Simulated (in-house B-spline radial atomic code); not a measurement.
**Sm¹¹⁺: excited configurations in jj coupling**

Wanted: excitation energies of Sm¹¹⁺ as differences of total energies (ΔSCF).

Method: Dirac-Hartree-Fock, average of configuration, Fermi nucleus, basis-set limit. Code: in-house B-spline radial atomic code version 1.

### Step 1. What is computed

* element: samarium (Z = 62)
* charge: +11
* electrons: 51
* configuration: 1s2 2s2 2p6 3s2 3p6 3d10 4s2 4p6 4d10 4f-3 5s2
* Hamiltonian: Dirac-Coulomb
* nucleus: Fermi, rms radius 5.082 fm

In configurations, a minus sign after the shell means j = l − 1/2 and a plus sign j = l + 1/2; the count of electrons follows.

Input settings:

```ini
Z = 62
electrons = 51.0
configuration = 1s2 2s2 2p6 3s2 3p6 3d10 4s2 4p6 4d10 4f-3 5s2
hamiltonian = dirac
method = hf
spin_polarised = False
nucleus = fermi
rms_radius = 5.0819
mass_number = 152
atomic_mass = 151.919738646
speed_of_light = 137.035999084
```

This reference run was done before. Its total energy is -10396.527424 hartree, and its levels are (the highest eight at most):

```tsv
orbital	occupation	energy (eV)	<r> (bohr)
3d5/2	6	-1307.75	0.2318
4s1/2	2	-564.16	0.5734
4p1/2	2	-492.26	0.5876
4p3/2	4	-461.27	0.6128
4d3/2	4	-343.05	0.6441
4d5/2	6	-332.24	0.6537
5s1/2	2	-207.98	1.223
4f5/2	3	-199.26	0.7300
```

### Step 2. Run with 1s2 2s2 2p6 3s2 3p6 3d10 4s2 4p6 4d10 4f+2 5s2 7p-1

Changes to the settings of step 1:

```diff
@@ -2,3 +2,3 @@
 electrons = 51.0
-configuration = 1s2 2s2 2p6 3s2 3p6 3d10 4s2 4p6 4d10 4f-3 5s2
+configuration = 1s2 2s2 2p6 3s2 3p6 3d10 4s2 4p6 4d10 4f+2 5s2 7p-1
 hamiltonian = dirac
```

From the run's result record (rounded, not every field):

```text
{
  "status": "converged",
  "iterations": 10,
  "energy [hartree]": {"total": -10391.7847474, "kinetic": 11269.1276129, "nuclear": -25059.430679, "coulomb": 3621.91284736, "exact_exchange": -223.394528602},
  "breit [hartree]": {"gaunt": 10.38223, "retardation": -1.088148, "frequency_dependence": -0.1333489},
  "qed [hartree]": {"self_energy": 7.233717, "uehling": -1.132774, "wichmann_kroll": 0.03393967},
  "recoil [hartree]": 0.02446238,
  "total_with_corrections [hartree]": -10376.4646712,
  "orbitals [hartree, bohr; first row names the columns]": [
    ["name", "occ", "eps", "<r>"],
    ["1s1/2", 2.0, -1739.3029, 0.022738],
    ["2s1/2", 2.0, -295.23417, 0.096404],
    ["2p1/2", 2.0, -279.55215, 0.08083],
    ["2p3/2", 4.0, -257.33701, 0.087415],
    ["3s1/2", 2.0, -72.90074, 0.25348],
    ["3p1/2", 2.0, -66.117087, 0.24355],
    ["3p3/2", 4.0, -61.54086, 0.25605],
    ["3d3/2", 4.0, -49.94818, 0.22788],
    ["3d5/2", 6.0, -49.003809, 0.23197],
    ["4s1/2", 2.0, -21.537993, 0.5708],
    ["4p1/2", 2.0, -18.788644, 0.584],
    ["4p3/2", 4.0, -17.775926, 0.6089],
    ["4d3/2", 4.0, -13.168297, 0.63788],
    ["4d5/2", 6.0, -13.07476, 0.64619],
    ["4f7/2", 2.0, -8.0198898, 0.71115],
    ["5s1/2", 2.0, -8.1236962, 1.197],
    ["7p1/2", 1.0, -2.5594358, 3.4752]
  ],
  "sum_r [bohr^k]": {"-1": 404.1944, "1": 23.53649, "2": 27.03241},
  "energy_minus_base [hartree]": 4.74267619,
  "energy_minus_base_with_corrections [hartree]": 4.74412256
}
```

Wall time 1.2 s (1 thread, shared host).

energy_minus_base is the energy less that of the reference run.

### Step 3. 1s2 2s2 2p6 3s2 3p6 3d10 4s2 4p6 4d10 4f+3 5s2

Changes to the settings of step 2:

```diff
@@ -2,3 +2,3 @@
 electrons = 51.0
-configuration = 1s2 2s2 2p6 3s2 3p6 3d10 4s2 4p6 4d10 4f+2 5s2 7p-1
+configuration = 1s2 2s2 2p6 3s2 3p6 3d10 4s2 4p6 4d10 4f+3 5s2
 hamiltonian = dirac
```

Main fields:

```text
{
  "status": "converged",
  "iterations": 10,
  "energy [hartree]": {"total": -10396.4356451, "kinetic": 11273.2875407, "nuclear": -25108.4023628, "coulomb": 3663.04241545, "exact_exchange": -224.363238495},
  "breit [hartree]": {"gaunt": 10.37617, "retardation": -1.087483, "frequency_dependence": -0.1333091},
  "qed [hartree]": {"self_energy": 7.232601, "uehling": -1.132628, "wichmann_kroll": 0.03393527},
  "recoil [hartree]": 0.0244496,
  "total_with_corrections [hartree]": -10381.1219111,
  "orbitals [hartree, bohr; first row names the columns]": [
    ["name", "occ", "eps", "<r>"],
    ["1s1/2", 2.0, -1738.4998, 0.022738],
    ["2s1/2", 2.0, -294.39066, 0.096398],
    ["2p1/2", 2.0, -278.7157, 0.080824],
    ["2p3/2", 4.0, -256.49861, 0.087408],
    ["3s1/2", 2.0, -72.009803, 0.25349],
    ["3p1/2", 2.0, -65.223081, 0.24355],
    ["3p3/2", 4.0, -60.656921, 0.25609],
    ["3d3/2", 4.0, -49.058428, 0.22787],
    ["3d5/2", 6.0, -48.129896, 0.23206],
    ["4s1/2", 2.0, -20.742279, 0.57334],
    ["4p1/2", 2.0, -17.988748, 0.58729],
    ["4p3/2", 4.0, -17.014815, 0.61268],
    ["4d3/2", 4.0, -12.399901, 0.64446],
    ["4d5/2", 6.0, -12.360288, 0.65304],
    ["4f7/2", 3.0, -7.2897398, 0.73445],
    ["5s1/2", 2.0, -7.6456514, 1.2232]
  ],
  "sum_r [bohr^k]": {"-1": 404.9843, "1": 20.98966, "2": 14.60971},
  "energy_minus_base [hartree]": 0.0917785055,
  "energy_minus_base_with_corrections [hartree]": 0.086882573
}
```

Wall time 1.1 s (1 thread, shared host).

### Step 4. Run with 1s2 2s2 2p6 3s2 3p6 3d10 4s2 4p6 4d10 4f-2 4f+1 5s2

Changes to the settings of step 3:

```diff
@@ -2,3 +2,3 @@
 electrons = 51.0
-configuration = 1s2 2s2 2p6 3s2 3p6 3d10 4s2 4p6 4d10 4f+3 5s2
+configuration = 1s2 2s2 2p6 3s2 3p6 3d10 4s2 4p6 4d10 4f-2 4f+1 5s2
 hamiltonian = dirac
```

Main fields:

```text
{
  "status": "converged",
  "iterations": 10,
  "energy [hartree]": {"total": -10396.4618562, "kinetic": 11273.4035111, "nuclear": -25108.9197076, "coulomb": 3663.10854655, "exact_exchange": -224.054206269},
  "breit [hartree]": {"gaunt": 10.37929, "retardation": -1.087467, "frequency_dependence": -0.133299},
  "qed [hartree]": {"self_energy": 7.232352, "uehling": -1.132625, "wichmann_kroll": 0.03393518},
  "recoil [hartree]": 0.0244491,
  "total_with_corrections [hartree]": -10381.1452253,
  "orbitals [hartree, bohr; first row names the columns]": [
    ["name", "occ", "eps", "<r>"],
    ["1s1/2", 2.0, -1738.4911, 0.022738],
    ["2s1/2", 2.0, -294.38094, 0.096398],
    ["2p1/2", 2.0, -278.70652, 0.080825],
    ["2p3/2", 4.0, -256.4887, 0.087408],
    ["3s1/2", 2.0, -72.00037, 0.2535],
    ["3p1/2", 2.0, -65.242936, 0.24365],
    ["3p3/2", 4.0, -60.631232, 0.25604],
    ["3d3/2", 4.0, -49.100073, 0.22814],
    ["3d5/2", 6.0, -48.08515, 0.23188],
    ["4s1/2", 2.0, -20.737571, 0.57339],
    ["4p1/2", 2.0, -18.058204, 0.58747],
    ["4p3/2", 4.0, -16.974335, 0.61274],
    ["4d3/2", 4.0, -12.539597, 0.6442],
    ["4d5/2", 6.0, -12.261469, 0.65346],
    ["4f5/2", 2.0, -7.3057339, 0.73051],
    ["4f7/2", 1.0, -7.2560073, 0.736],
    ["5s1/2", 2.0, -7.6445881, 1.2233]
  ],
  "sum_r [bohr^k]": {"-1": 404.9926, "1": 20.98577, "2": 14.60369},
  "energy_minus_base [hartree]": 0.0655673394,
  "energy_minus_base_with_corrections [hartree]": 0.063568383
}
```

Wall time 1.3 s (1 thread, shared host).

### Step 5. All configurations in order

| net move | configuration | energy above the reference (eV) | with Breit, QED, recoil (eV) | largest <r> (bohr) |
| --- | --- | --- | --- | --- |
| 4f5/2 → 4f7/2 | 1s2 2s2 2p6 3s2 3p6 3d10 4s2 4p6 4d10 4f-2 4f+1 5s2 | 1.784 | 1.730 | 1.22 |
| 3×4f5/2 → 3×4f7/2 | 1s2 2s2 2p6 3s2 3p6 3d10 4s2 4p6 4d10 4f+3 5s2 | 2.497 | 2.364 | 1.22 |
| 3×4f5/2 → 2×4f7/2, 7p1/2 | 1s2 2s2 2p6 3s2 3p6 3d10 4s2 4p6 4d10 4f+2 5s2 7p-1 | 129.05 | 129.09 | 3.48 |

What this shows: At the bottom stands 4f5/2 → 4f7/2 (1.784 eV), at the top 3×4f5/2 → 2×4f7/2, 7p1/2 (129.05 eV). These are averages over configurations, without correlation, not spectroscopic levels.
